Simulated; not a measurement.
Working through a relaxation of cell and ions of LaHg, space group Pm-3m

Program: the Python package of the program (0.2.0).

Input file `lahg.xyz`:
```text
2
Lattice="3.864 0.0 0.0 0.0 3.864 0.0 0.0 0.0 3.864" Properties=species:S:1:pos:R:3 pbc="T T T"
La    1.93200000    1.93200000    1.93200000
Hg    0.00000000    0.00000000    0.00000000
```

Typed at the interpreter:
```pycon
>>> import json
>>> import warnings
>>> import dft as az
>>> import matplotlib.pyplot as plt
>>> import numpy as np
>>> config = {
...     'occupations': 'Marzari-Vanderbilt',
...     'xc': 'r2scan',
...     'mixing_beta': 0.4,
...     'k_length': 12,
...     'scf_tol': 1e-07,
...     'cutoff': 750,
...     'force_tol': 0.1,
... }
>>> def edges_and_angles(cell):
...     cell = np.asarray(cell)
...     a, b, c = np.linalg.norm(cell, axis=1)
...     cosines = cell[1] @ cell[2] / (b * c), cell[0] @ cell[2] / (a * c), cell[0] @ cell[1] / (a * b)
...     return (a, b, c, *np.degrees(np.arccos(cosines)))
...
>>> warnings.simplefilter('ignore', az.DeckWarning)
>>> crystal = az.Crystal.from_extxyz('lahg.xyz')
>>> crystal.resolved().sites[-1]
Site(symbol='Hg', position=(0.0, 0.0, 0.0), moment=None, axis=None, held=None, saved=None)
>>> # every cell quantity that the symmetry leaves free
>>> calculation = (
...     crystal.calculation()
...     .occupations(config['occupations'])  # the run then minimises F = E - TS
...     .functional(config['xc'])
...     .mixing('msr1', ndim=6, beta=config['mixing_beta'])
...     .kpoints(length=config['k_length'])  # the mesh must be finer for metals
...     .accuracy('medium')  # preset for grids and thresholds
...     .scf(tolerance=config['scf_tol'])
...     .basis(config['cutoff'])
...     .relax(force_tolerance=config['force_tol'], max_steps=100, cell=True)  # relax until the tolerances are met
... )
>>> out = calculation.run(threads=1, events_out='lahg.ndjson')
>>> with open('lahg.ndjson') as stream:
...     events = [json.loads(line) for line in stream]
...
>>> steps = [e['data'] for e in events if e['event'] == 'relax_step']
>>> r = out.report
>>> r['n_kpoints'], r['n_symmetry_ops'], r['n_pw']
(4, 48, 2601)
>>> {key: value for key, value in r.items() if isinstance(value, (int, float)) and 'ev' in key}
{'n_hpsi_unsolved_levels': 82, 'gap_by_band_count_ev': -1.559600518681144, 'fermi_energy_ev': 13.971174023436337, 'harris_foulkes_ev': -20093.81323514891, 'scf_correction_max_component_ev_ang': 1.262177448353619e-29, 'free_energy_ev': -20093.813235188365, 'internal_energy_ev': -20093.812749777873, 'lagrangian_ev': -20093.813235188365, 'energy_sigma0_ev': -20093.813073384867, 'lagrangian_sigma0_ev': -20093.813073384867, 'lagrangian_above_aufbau_ev': 0.0010879420961413377, 'entropy_ts_ev': 0.00048541049344739235}
>>> r['free_energy_ev']
-20093.813235188365
>>> for s in steps:
...     flag = '' if s['accepted'] else '  (rejected)'
...     print('step %2d  E = %.5f eV  largest force component = %.4f eV/A%s' % (s['step'], s['lagrangian_ev'], s['allowed_force_max_ev_ang'], flag))
...
step  1  E = -20093.81057 eV  largest force component = 0.0000 eV/A
step  2  E = -20093.81301 eV  largest force component = 0.0000 eV/A
step  3  E = -20093.81332 eV  largest force component = 0.0000 eV/A
step  4  E = -20093.81324 eV  largest force component = 0.0000 eV/A
>>> first, last = steps[0], steps[-1]
>>> symbols = [site.symbol for site in out.lattice.sites]
>>> print(f'energy gained {first["lagrangian_ev"] - last["lagrangian_ev"]:.4f} eV in {len(steps) - 1} steps')
energy gained 0.0027 eV in 3 steps
>>> for label, vectors in (('before', first['cell_ang']), ('after', out.lattice.cell_ang)):
...     print(label, 'a b c (A) {:.4f} {:.4f} {:.4f}  angles {:.2f} {:.2f} {:.2f}'.format(*edges_and_angles(vectors)), f' V = {abs(np.linalg.det(vectors)):.3f} A^3')
...
before a b c (A) 3.8640 3.8640 3.8640  angles 90.00 90.00 90.00  V = 57.691 A^3
after a b c (A) 3.8434 3.8434 3.8434  angles 90.00 90.00 90.00  V = 56.775 A^3
>>> print('final stress xx yy zz (GPa, compression positive):', np.round(np.diag(r['stress_gpa']), 3) + 0.0)
final stress xx yy zz (GPa, compression positive): [-0.01 -0.01 -0.01]
>>> print('atom   start x y z (A)              end x y z (A)')
atom   start x y z (A)              end x y z (A)
>>> for symbol, a, b in zip(symbols, first['positions_ang'], last['positions_ang']):
...     print(f'{symbol:3s}', ' '.join(f'{v:8.4f}' for v in a), '  ', ' '.join(f'{v:8.4f}' for v in b))
...
La    1.9320   1.9320   1.9320      1.9217   1.9217   1.9217
Hg    0.0000   0.0000   0.0000      0.0000  -0.0000  -0.0000
>>> fig, (top, bottom) = plt.subplots(2, 1, sharex=True, figsize=(4.5, 4))
>>> top.plot([s['lagrangian_ev'] - last['lagrangian_ev'] for s in steps], 'o-')
[<matplotlib.lines.Line2D object at 0x...>]
>>> top.set_ylabel('E - E(final) (eV)')
Text(0, 0.5, 'E - E(final) (eV)')
>>> bottom.semilogy([max(s['allowed_force_max_ev_ang'], 1e-6) for s in steps], 's-')
[<matplotlib.lines.Line2D object at 0x...>]
>>> bottom.set(xlabel='step', ylabel='largest force (eV/A)')
[Text(0.5, 0, 'step'), Text(0, 0.5, 'largest force (eV/A)')]
>>> fig.tight_layout()
>>> fig.savefig('relax.png', dpi=100)
>>> print(f'free energy      {r["free_energy_ev"]:.5f} eV')
free energy      -20093.81324 eV
>>> print(f'per atom         {r["free_energy_ev"] / len(out.lattice.sites):.5f} eV')
per atom         -10046.90662 eV
>>> print(f'SCF iterations   {r["n_iterations"]}  (converged: {r["converged"]})')
SCF iterations   2  (converged: True)
```

What to keep in mind:
- The settings weren't tested for convergence.
- Forces vanish by symmetry, so the ions can't move, and the end may be a saddle.
- For a metal this mesh is far too coarse, so the numbers only illustrate the procedure.
- Only differences from the Fermi energy are physical; the zero of the scale is a convention.
- Energies along a relaxation are free energies. Rows at an unchanged volume are solved on a plane-wave basis chosen afresh for that cell, so the energy jumps there and such rows are no steps of the walk.
- The program warned that this SCF threshold is loose for forces or stresses.
- A gap by band count of zero or less means overlapping bands, a metal, and at an odd count of electrons it is no gap at all.
- The starting cell is as deposited in a crystallographic database; the results hold for this polymorph, which needn't be the stable one.
- Levels are Kohn-Sham eigenvalues on this mesh, without spin-orbit coupling.
- The script silences the warnings on its input, which a real study should read.
- Wall time of the script: 7.8 s on 1 thread of Intel(R) Xeon(R) Platinum 8488C (Sapphire Rapids), on a shared host, peak memory 0.67 GiB.

(A comment or docstring line of the script was reworded after the run, the code is as it ran.)
